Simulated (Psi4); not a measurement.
# HF/cc-pVQZ (density fitting, sweep point 3) run of SeO2 (SMILES O=[Se]=O)

What is the energy change on altering one bond length of SeO2 at HF/cc-pVQZ (density fitting, sweep point 3)? 

The calculation is run with Psi4 1.11.

**1. The system as given**

The species is SeO2 (3 atoms), meant as a singlet with charge 0. As SMILES, `O=[Se]=O`. Geometry: a GFN2-xTB relaxation, a rough one for these elements and not checked as a minimum.

Bond lengths: O1–Se2 1.567 Å, Se2–O3 1.568 Å. Angles: O1–Se2–O3 109.3°.

**2. A single-point energy at HF/cc-pVQZ (density fitting, sweep point 3)**

File run.py:

```python
import psi4

psi4.set_memory('1600 MB')
psi4.set_num_threads(1)
psi4.core.set_output_file('psi4.out', False)

molecule = psi4.geometry("""
0 1
O      0.451050    -1.230020     0.101400
Se    -0.535420    -0.070350    -0.271180
O      0.084370     1.300380     0.169780
units angstrom
symmetry c1
""")

psi4.set_options({
    'basis': 'cc-pVQZ',
    'puream': True,
    'scf_type': 'df',
})

energy_value, wavefunction = psi4.energy("hf", return_wfn=True)
print('E =', round(energy_value, 9))
```

Run with:

```
$ python run.py
```

psi4.out:

```text
[...]
  Running in c1 symmetry.
[...]
  Nuclear repulsion =  196.889008916943112
[...]
  Multiplicity = 1
[...]
  Nalpha       = 25
  Nbeta        = 25
[...]
    Number of basis functions: 178
[...]
   @DF-RHF iter   1: -2549.23338056044895   -2.81378e+00   9.02406e-03 ADIIS/DIIS
[...]
   @DF-RHF iter   8: -2549.58762991699086   -1.33793e-07   4.94247e-07 DIIS
[...]
    Orbital Energies [Eh]
    ---------------------
    Doubly Occupied:
       1A   -460.999249     2A    -60.795448     3A    -54.397716
       4A    -54.395438     5A    -54.395165     6A    -20.596894
       7A    -20.596854     8A     -9.065616     9A     -6.800918
      10A     -6.794383    11A     -6.792407    12A     -2.793033
      13A     -2.790635    14A     -2.785730    15A     -2.785576
      16A     -2.780721    17A     -1.420872    18A     -1.328008
      19A     -0.851144    20A     -0.640565    21A     -0.638470
      22A     -0.605915    23A     -0.509459    24A     -0.480230
      25A     -0.479889
[...]
  @DF-RHF Final Energy: -2549.58762991699086
   => Energetics <=
    Nuclear Repulsion Energy =            196.8890089169431121
    One-Electron Energy =               -3939.9129702586860731
    Two-Electron Energy =                1193.4363314247520975
    Total Energy =                      -2549.5876299169908634
[...]
 Multipole Moments:
 ------------------------------------------------------------------------------------
     Multipole            Electronic (a.u.)      Nuclear  (a.u.)        Total (a.u.)
 ------------------------------------------------------------------------------------
 L = 1.  Multiply by 2.5417464519 to convert [e a0] to [Debye]
 Dipole X            :         -4.2967078            2.9036772           -1.3930306
 Dipole Y            :         -0.5060753            0.3417162           -0.1643592
 Dipole Z            :          0.0000000            0.0000000            0.0000000
 Magnitude           :                                                    1.4026931
[...]
```

Standard output:

```text
E = -2549.587629917
```

Run time: 3.6 s. Hardware: 1 thread of AMD EPYC 9R45 (Zen 5), shared host; peak memory 0.71 GiB.

**3. The distorted shape at the same level**

File o2se.py:

```python
import psi4

psi4.set_memory('1600 MB')
psi4.set_num_threads(1)
psi4.set_output_file('run.log', False)

m = psi4.geometry("""
0 1
O      0.944276    -1.809844     0.287687
Se    -0.535420    -0.070350    -0.271180
O      0.084370     1.300380     0.169780
symmetry c1
""")

psi4.set_options({
    'puream': True,
    'scf_type': 'df',
})

E, wfn = psi4.energy("scf/cc-pVQZ", molecule=m, return_wfn=True)
print('E =', round(E, 9))
```

Run with:

```
$ python o2se.py
```

run.log:

```text
[...]
  Running in c1 symmetry.
[...]
  Nuclear repulsion =  163.526378109984648
[...]
  Multiplicity = 1
[...]
  Nalpha       = 25
  Nbeta        = 25
[...]
    Number of basis functions: 178
[...]
   @DF-RHF iter   1: -2548.76919937131925   -3.32321e+00   9.59781e-03 DIIS/ADIIS
[...]
   @DF-RHF iter  15: -2549.41535425907068   -4.37359e-07   4.99404e-07 DIIS
[...]
    Orbital Energies [Eh]
    ---------------------
    Doubly Occupied:
       1A   -460.985231     2A    -60.783541     3A    -54.385517
       4A    -54.383379     5A    -54.382777     6A    -20.656794
       7A    -20.611574     8A     -9.049179     9A     -6.785018
      10A     -6.778351    11A     -6.773136    12A     -2.777685
      13A     -2.774651    14A     -2.767633    15A     -2.761614
      16A     -2.760898    17A     -1.412366    18A     -1.195441
      19A     -0.886445    20A     -0.635590    21A     -0.618509
      22A     -0.566666    23A     -0.496183    24A     -0.492666
      25A     -0.392174
[...]
  @DF-RHF Final Energy: -2549.41535425907068
   => Energetics <=
    Nuclear Repulsion Energy =            163.5263781099846483
    One-Electron Energy =               -3873.6587887886516910
    Two-Electron Energy =                1160.7170564195962470
    Total Energy =                      -2549.4153542590706820
[...]
 Multipole Moments:
 ------------------------------------------------------------------------------------
     Multipole            Electronic (a.u.)      Nuclear  (a.u.)        Total (a.u.)
 ------------------------------------------------------------------------------------
 L = 1.  Multiply by 2.5417464519 to convert [e a0] to [Debye]
 Dipole X            :         -5.0284948            3.7499548           -1.2785400
 Dipole Y            :          0.8279431           -0.5970464            0.2308966
 Dipole Z            :         -0.0000000           -0.0000000           -0.0000000
 Magnitude           :                                                    1.2992220
[...]
```

Standard output:

```text
E = -2549.415354259
```

It took 3.9 s on 1 thread of AMD EPYC 9R45 (Zen 5), shared host; peak memory 0.7 GiB.

**4. What came out**

Level: HF/cc-pVQZ (density fitting, sweep point 3).

| quantity | value |
| --- | --- |
| first shape: total energy | -2549.58763 Eh |
| first shape: dipole moment | 3.57 D |
| first shape: HOMO energy | -13.06 eV |
| first shape: LUMO energy | -0.60 eV |
| first shape: HOMO–LUMO gap | 12.46 eV |
| distorted shape: total energy | -2549.41535 Eh |
| distorted shape: dipole moment | 3.30 D |
| distorted shape: HOMO energy | -10.67 eV |
| distorted shape: LUMO energy | -1.76 eV |
| distorted shape: HOMO–LUMO gap | 8.91 eV |
| energy change with the O1–Se2 bond stretched from 1.567 to 2.351 Å | 4.688 eV |

In words: With the O1–Se2 bond stretched from 1.567 to 2.351 Å the energy rises by 4.69 eV (108 kcal/mol). The first shape isn't relaxed at this level, so the change isn't measured from a minimum. A restricted reference can't describe the breaking bond well at this length.
